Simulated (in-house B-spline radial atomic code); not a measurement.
# Ra⁺: excited configurations

Aim: the energies of several excited configurations of Ra⁺ above a reference configuration, each from its own self-consistent run.

Method: scalar-relativistic (spin-free one-electron X2C) OLYP, spin-polarised, spherical fractional occupations, Fermi nucleus, basis-set limit. Code: in-house B-spline radial atomic code version 1.

### Step 1. What is computed

```
element       : radium (Z = 88)
charge        : +1
electrons     : 87
configuration : [Rn] 7s1
Hamiltonian   : scalar-relativistic (X2C)
nucleus       : Fermi, rms radius 5.721 fm
```

The outer shells:

[Rn] 7s1
```
[Rn] core
7s [↑ ]
```

Where spins are not typed, each open shell is filled with up spins first.

Input settings:

```ini
Z = 88
electrons = 87.0
configuration = [Rn] 7s1
hamiltonian = x2c
method = optx,lyp
spin_polarised = True
nucleus = fermi
rms_radius = 5.7211
mass_number = 226
atomic_mass = 226.025408186
speed_of_light = 137.035999084
```

This reference run was done before. Its total energy is -24989.638934 hartree, and its levels are (the highest eight at most):

```
orbital  occupation  energy (eV)  <r> (bohr)
5p down           3      -166.59      0.8225
  5d up           5      -75.049      0.9948
5d down           5      -75.017      0.9947
  6s up           1      -40.464       1.673
6s down           1      -40.425       1.672
  6p up           3      -22.278       2.071
6p down           3      -22.194       2.064
  7s up           1       -7.653       4.320
```

### Step 2. Configuration [Kr] 4d10 4f14 5s2 5p5 5d10 5f1 6s2 6p6 7s1

Changes to the settings of step 1:

```diff
@@ -2,3 +2,3 @@
 electrons = 87.0
-configuration = [Rn] 7s1
+configuration = [Kr] 4d10 4f14 5s2 5p5 5d10 5f1 6s2 6p6 7s1
 hamiltonian = x2c
```

Results of the run (chosen fields of its result record, rounded):

```text
{
  "status": "converged",
  "iterations": 11,
  "energy [hartree]": {"total": -24983.5156545, "kinetic": 29937.1898798, "nuclear": -63885.4214668, "coulomb": 9420.31131147, "xc": -455.595378945},
  "orbitals [hartree, bohr; first row names the columns]": [
    ["name", "occ", "eps", "<r>"],
    ["1s up", 1.0, -3811.0798, 0.013653],
    ["1s down", 1.0, -3811.0704, 0.013653],
    ["2s up", 1.0, -701.062, 0.060232],
    ["2s down", 1.0, -701.05664, 0.060232],
    ["2p up", 3.0, -595.11348, 0.055616],
    ["2p down", 3.0, -595.10504, 0.055617],
    ["3s up", 1.0, -174.45264, 0.1572],
    ["3s down", 1.0, -174.44471, 0.1572],
    ["3p up", 3.0, -144.51004, 0.15998],
    ["3p down", 3.0, -144.50124, 0.15998],
    ["3d up", 5.0, -114.94261, 0.14615],
    ["3d down", 5.0, -114.93455, 0.14614],
    ["4s up", 1.0, -43.250045, 0.34374],
    ["4s down", 1.0, -43.239496, 0.34373],
    ["4p up", 3.0, -33.376128, 0.36718],
    ["4p down", 3.0, -33.365204, 0.36713],
    ["4d up", 5.0, -22.327881, 0.38396],
    ["4d down", 5.0, -22.315364, 0.38384],
    ["4f up", 7.0, -10.619893, 0.38701],
    ["4f down", 7.0, -10.604834, 0.38671],
    ["5s up", 1.0, -9.4030452, 0.72922],
    ["5s down", 1.0, -9.3500725, 0.72902],
    ["5p up", 3.0, -6.4050841, 0.81706],
    ["5p down", 2.0, -6.3507658, 0.81732],
    ["5d up", 5.0, -2.9934353, 0.97922],
    ["5d down", 5.0, -2.943315, 0.98122],
    ["5f up", 1.0, -0.15909023, 2.1273],
    ["6s up", 1.0, -1.588764, 1.6384],
    ["6s down", 1.0, -1.5629004, 1.6415],
    ["6p up", 3.0, -0.88664759, 2.0121],
    ["6p down", 3.0, -0.86356355, 2.0135],
    ["7s up", 1.0, -0.29635936, 4.1744]
  ],
  "sum_r [bohr^k]": {"-1": 760.9251, "1": 52.36715, "2": 80.75888},
  "energy_minus_base [hartree]": 6.12327934
}
```

Wall time 0.28 s (1 thread, shared host).

energy_minus_base is the energy less that of the reference run.

Radial density 4πr²n(r) and radial functions P(r) = rR(r):

```
r (bohr)      4πr²n  5p down    5f up
 0.00189      57.65   0.0159   0.0000
 0.00303      87.19   0.0315   0.0000
 0.00486      117.5   0.0621   0.0000
 0.00778      132.8   0.1184   0.0000
  0.0125      121.2   0.2121   0.0002
  0.0200      110.7   0.3299   0.0008
  0.0320      148.7   0.3878   0.0040
  0.0512      165.8   0.1981   0.0171
  0.0820      133.7  -0.3004   0.0615
   0.131      161.4  -0.4881   0.1666
   0.211      97.49   0.3389   0.3012
   0.337      111.8   0.6492   0.2626
   0.540      44.62  -0.7543  -0.1077
   0.865      27.00  -1.2559  -0.5654
    1.39      10.42  -0.4078  -0.7062
    2.22      4.356  -0.0316  -0.5440
    3.56     0.7830  -0.0003  -0.3084
    5.69     0.1418   0.0000  -0.1289
    9.12   0.005316   0.0000  -0.0334
    14.6  1.166e-05   0.0000  -0.0027
```

On the record's full grid the radial density has clear maxima near r = 0.0078, 0.041, 0.13, 0.34 bohr.

### Step 3. [Kr] 4d10 4f14 5s2 5p5 5d10 6s2 6p6 7s1 7p1

Changes to the settings of step 2:

```diff
@@ -2,3 +2,3 @@
 electrons = 87.0
-configuration = [Kr] 4d10 4f14 5s2 5p5 5d10 5f1 6s2 6p6 7s1
+configuration = [Kr] 4d10 4f14 5s2 5p5 5d10 6s2 6p6 7s1 7p1
 hamiltonian = x2c
```

Result record:

```text
{
  "status": "converged",
  "iterations": 12,
  "energy [hartree]": {"total": -24983.4887524, "kinetic": 29937.5100236, "nuclear": -63866.7827736, "coulomb": 9401.08089267, "xc": -455.296895047},
  "orbitals [hartree, bohr; first row names the columns]": [
    ["name", "occ", "eps", "<r>"],
    ["1s up", 1.0, -3811.2947, 0.013653],
    ["1s down", 1.0, -3811.285, 0.013653],
    ["2s up", 1.0, -701.28652, 0.060233],
    ["2s down", 1.0, -701.28101, 0.060233],
    ["2p up", 3.0, -595.33723, 0.055617],
    ["2p down", 3.0, -595.32855, 0.055617],
    ["3s up", 1.0, -174.68575, 0.1572],
    ["3s down", 1.0, -174.67946, 0.1572],
    ["3p up", 3.0, -144.74305, 0.15998],
    ["3p down", 3.0, -144.7359, 0.15998],
    ["3d up", 5.0, -115.17543, 0.14615],
    ["3d down", 5.0, -115.1686, 0.14615],
    ["4s up", 1.0, -43.482029, 0.34373],
    ["4s down", 1.0, -43.472522, 0.34372],
    ["4p up", 3.0, -33.607955, 0.36718],
    ["4p down", 3.0, -33.597863, 0.36713],
    ["4d up", 5.0, -22.559733, 0.38396],
    ["4d down", 5.0, -22.548059, 0.38383],
    ["4f up", 7.0, -10.852404, 0.38698],
    ["4f down", 7.0, -10.838795, 0.38669],
    ["5s up", 1.0, -9.6319241, 0.7288],
    ["5s down", 1.0, -9.5842147, 0.72889],
    ["5p up", 3.0, -6.6301535, 0.81608],
    ["5p down", 2.0, -6.5836494, 0.81682],
    ["5d up", 5.0, -3.2093832, 0.97553],
    ["5d down", 5.0, -3.1708639, 0.97839],
    ["6s up", 1.0, -1.7591472, 1.6151],
    ["6s down", 1.0, -1.7502982, 1.6187],
    ["6p up", 3.0, -1.0295986, 1.9554],
    ["6p down", 3.0, -1.02373, 1.9548],
    ["7s up", 1.0, -0.36665203, 3.9731],
    ["7p up", 1.0, -0.2338505, 4.9295]
  ],
  "sum_r [bohr^k]": {"-1": 760.7138, "1": 54.53838, "2": 97.75574},
  "energy_minus_base [hartree]": 6.15018143
}
```

Run time: 0.25 s. Hardware: 1 thread, shared host.

### Step 4. [Xe] 4f14 5d10 6s1 6p6 7s2

Changes to the settings of step 3:

```diff
@@ -2,3 +2,3 @@
 electrons = 87.0
-configuration = [Kr] 4d10 4f14 5s2 5p5 5d10 6s2 6p6 7s1 7p1
+configuration = [Xe] 4f14 5d10 6s1 6p6 7s2
 hamiltonian = x2c
```

Result record:

```text
{
  "status": "converged",
  "iterations": 10,
  "energy [hartree]": {"total": -24988.3699357, "kinetic": 29942.4594079, "nuclear": -63903.2060413, "coulomb": 9428.22997291, "xc": -455.853275225},
  "orbitals [hartree, bohr; first row names the columns]": [
    ["name", "occ", "eps", "<r>"],
    ["1s up", 1.0, -3810.8684, 0.013653],
    ["1s down", 1.0, -3810.8652, 0.013653],
    ["2s up", 1.0, -700.892, 0.060233],
    ["2s down", 1.0, -700.89055, 0.060233],
    ["2p up", 3.0, -594.9385, 0.055618],
    ["2p down", 3.0, -594.93716, 0.055618],
    ["3s up", 1.0, -174.30822, 0.15721],
    ["3s down", 1.0, -174.30677, 0.15721],
    ["3p up", 3.0, -144.36499, 0.15999],
    ["3p down", 3.0, -144.36357, 0.15999],
    ["3d up", 5.0, -114.79736, 0.14615],
    ["3d down", 5.0, -114.79605, 0.14615],
    ["4s up", 1.0, -43.117253, 0.34378],
    ["4s down", 1.0, -43.115219, 0.34377],
    ["4p up", 3.0, -33.244864, 0.36725],
    ["4p down", 3.0, -33.242558, 0.36724],
    ["4d up", 5.0, -22.19829, 0.38409],
    ["4d down", 5.0, -22.195626, 0.38407],
    ["5s up", 1.0, -9.3226378, 0.73195],
    ["5s down", 1.0, -9.3186539, 0.73183],
    ["5p up", 3.0, -6.3487033, 0.82224],
    ["5p down", 3.0, -6.3437541, 0.82148],
    ["4f up", 7.0, -10.492484, 0.38739],
    ["4f down", 7.0, -10.489713, 0.38736],
    ["5d up", 5.0, -2.9802923, 0.99238],
    ["5d down", 5.0, -2.9678134, 0.98912],
    ["6s up", 1.0, -1.6730431, 1.6435],
    ["6p up", 3.0, -0.970403, 1.9922],
    ["6p down", 3.0, -0.94093979, 2.0163],
    ["7s up", 1.0, -0.32081578, 4.0486],
    ["7s down", 1.0, -0.32051733, 4.0526]
  ],
  "sum_r [bohr^k]": {"-1": 761.1206, "1": 53.44494, "2": 89.60602},
  "energy_minus_base [hartree]": 1.26899814
}
```

Run time: 0.22 s. Hardware: 1 thread, shared host.

### Step 5. [Xe] 4f14 5d10 6s2 6p5 7s1 8s1

Changes to the settings of step 4:

```diff
@@ -2,3 +2,3 @@
 electrons = 87.0
-configuration = [Xe] 4f14 5d10 6s1 6p6 7s2
+configuration = [Xe] 4f14 5d10 6s2 6p5 7s1 8s1
 hamiltonian = x2c
```

Result record:

```text
{
  "status": "converged",
  "iterations": 12,
  "energy [hartree]": {"total": -24988.8508559, "kinetic": 29943.6900675, "nuclear": -63900.5885791, "coulomb": 9423.9132847, "xc": -455.865629047},
  "orbitals [hartree, bohr; first row names the columns]": [
    ["name", "occ", "eps", "<r>"],
    ["1s up", 1.0, -3810.9113, 0.013653],
    ["1s down", 1.0, -3810.9093, 0.013653],
    ["2s up", 1.0, -700.93811, 0.060233],
    ["2s down", 1.0, -700.93717, 0.060233],
    ["2p up", 3.0, -594.98524, 0.055618],
    ["2p down", 3.0, -594.98385, 0.055618],
    ["3s up", 1.0, -174.35387, 0.15721],
    ["3s down", 1.0, -174.35277, 0.15721],
    ["3p up", 3.0, -144.41078, 0.15999],
    ["3p down", 3.0, -144.40955, 0.15999],
    ["3d up", 5.0, -114.84324, 0.14615],
    ["3d down", 5.0, -114.84211, 0.14615],
    ["4s up", 1.0, -43.162856, 0.34378],
    ["4s down", 1.0, -43.161239, 0.34378],
    ["4p up", 3.0, -33.29053, 0.36725],
    ["4p down", 3.0, -33.28875, 0.36724],
    ["4d up", 5.0, -22.244019, 0.3841],
    ["4d down", 5.0, -22.24199, 0.38408],
    ["5s up", 1.0, -9.3699854, 0.73201],
    ["5s down", 1.0, -9.36609, 0.73204],
    ["5p up", 3.0, -6.3966281, 0.82244],
    ["5p down", 3.0, -6.3929928, 0.82218],
    ["4f up", 7.0, -10.53823, 0.3874],
    ["4f down", 7.0, -10.536053, 0.38737],
    ["5d up", 5.0, -3.0305171, 0.99381],
    ["5d down", 5.0, -3.0236116, 0.99168],
    ["6s up", 1.0, -1.7422563, 1.6539],
    ["6s down", 1.0, -1.7107732, 1.6479],
    ["6p up", 3.0, -1.0512011, 2.0098],
    ["6p down", 2.0, -1.0137926, 2.0077],
    ["7s up", 1.0, -0.39337609, 3.821],
    ["8s up", 1.0, -0.15527735, 8.11]
  ],
  "sum_r [bohr^k]": {"-1": 761.0963, "1": 56.97566, "2": 139.8801},
  "energy_minus_base [hartree]": 0.788077915
}
```

Wall time 0.26 s (1 thread, shared host).

### Step 6. Configuration [Xe] 4f14 5d9 6s2 6p6 7s1 8p1

Changes to the settings of step 5:

```diff
@@ -2,3 +2,3 @@
 electrons = 87.0
-configuration = [Xe] 4f14 5d10 6s2 6p5 7s1 8s1
+configuration = [Xe] 4f14 5d9 6s2 6p6 7s1 8p1
 hamiltonian = x2c
```

Result record:

```text
{
  "status": "converged",
  "iterations": 11,
  "energy [hartree]": {"total": -24986.7494489, "kinetic": 29942.1896817, "nuclear": -63873.724984, "coulomb": 9400.18938215, "xc": -455.403528769},
  "orbitals [hartree, bohr; first row names the columns]": [
    ["name", "occ", "eps", "<r>"],
    ["1s up", 1.0, -3811.223, 0.013653],
    ["1s down", 1.0, -3811.2222, 0.013653],
    ["2s up", 1.0, -701.26879, 0.060233],
    ["2s down", 1.0, -701.26174, 0.060233],
    ["2p up", 3.0, -595.31487, 0.055618],
    ["2p down", 3.0, -595.3089, 0.055618],
    ["3s up", 1.0, -174.67346, 0.15721],
    ["3s down", 1.0, -174.66988, 0.15721],
    ["3p up", 3.0, -144.7302, 0.15998],
    ["3p down", 3.0, -144.72636, 0.15998],
    ["3d up", 5.0, -115.166, 0.14615],
    ["3d down", 5.0, -115.16036, 0.14615],
    ["4s up", 1.0, -43.472997, 0.34375],
    ["4s down", 1.0, -43.466527, 0.34375],
    ["4p up", 3.0, -33.599267, 0.3672],
    ["4p down", 3.0, -33.593033, 0.36719],
    ["4d up", 5.0, -22.552552, 0.38401],
    ["4d down", 5.0, -22.545201, 0.38397],
    ["5s up", 1.0, -9.6542742, 0.73021],
    ["5s down", 1.0, -9.6216507, 0.72969],
    ["5p up", 3.0, -6.6650066, 0.8184],
    ["5p down", 3.0, -6.6279012, 0.81801],
    ["4f up", 7.0, -10.84614, 0.38718],
    ["4f down", 7.0, -10.837724, 0.38702],
    ["5d up", 5.0, -3.2627251, 0.98021],
    ["5d down", 4.0, -3.224343, 0.98135],
    ["6s up", 1.0, -1.8437041, 1.6195],
    ["6s down", 1.0, -1.8289024, 1.6243],
    ["6p up", 3.0, -1.1172281, 1.9593],
    ["6p down", 3.0, -1.1077708, 1.9575],
    ["7s up", 1.0, -0.42248756, 3.7383],
    ["8p up", 1.0, -0.12477433, 9.6881]
  ],
  "sum_r [bohr^k]": {"-1": 760.7918, "1": 58.9837, "2": 170.9736},
  "energy_minus_base [hartree]": 2.88948491
}
```

Wall time 0.24 s (1 thread, shared host).

### Step 7. Energies above the reference

| net move | configuration | 2|M_S|+1 | energy above the reference (eV) | largest <r> (bohr) |
| --- | --- | --- | --- | --- |
| 6p → 8s | [Xe] 4f14 5d10 6s2 6p5 7s1 8s1 | 4 | 21.445 | 8.11 |
| 6s → 7s | [Xe] 4f14 5d10 6s1 6p6 7s2 | 2 | 34.531 | 4.05 |
| 5d → 8p | [Xe] 4f14 5d9 6s2 6p6 7s1 8p1 | 4 | 78.627 | 9.69 |
| 5p → 5f | [Kr] 4d10 4f14 5s2 5p5 5d10 5f1 6s2 6p6 7s1 | 4 | 166.62 | 4.17 |
| 5p → 7p | [Kr] 4d10 4f14 5s2 5p5 5d10 6s2 6p6 7s1 7p1 | 4 | 167.35 | 4.93 |

**Reading.** At the bottom stands 6p → 8s (21.445 eV), at the top 5p → 7p (167.35 eV). 5 of them lie more than 60 % above minus the reference's highest level (7.653 eV), in the range where a state can decay by emitting an electron. The reference has 2|M_S|+1 = 2; 4 of the configurations differ from it in spin. These are spherical averages at the typed spins, not spectroscopic levels.
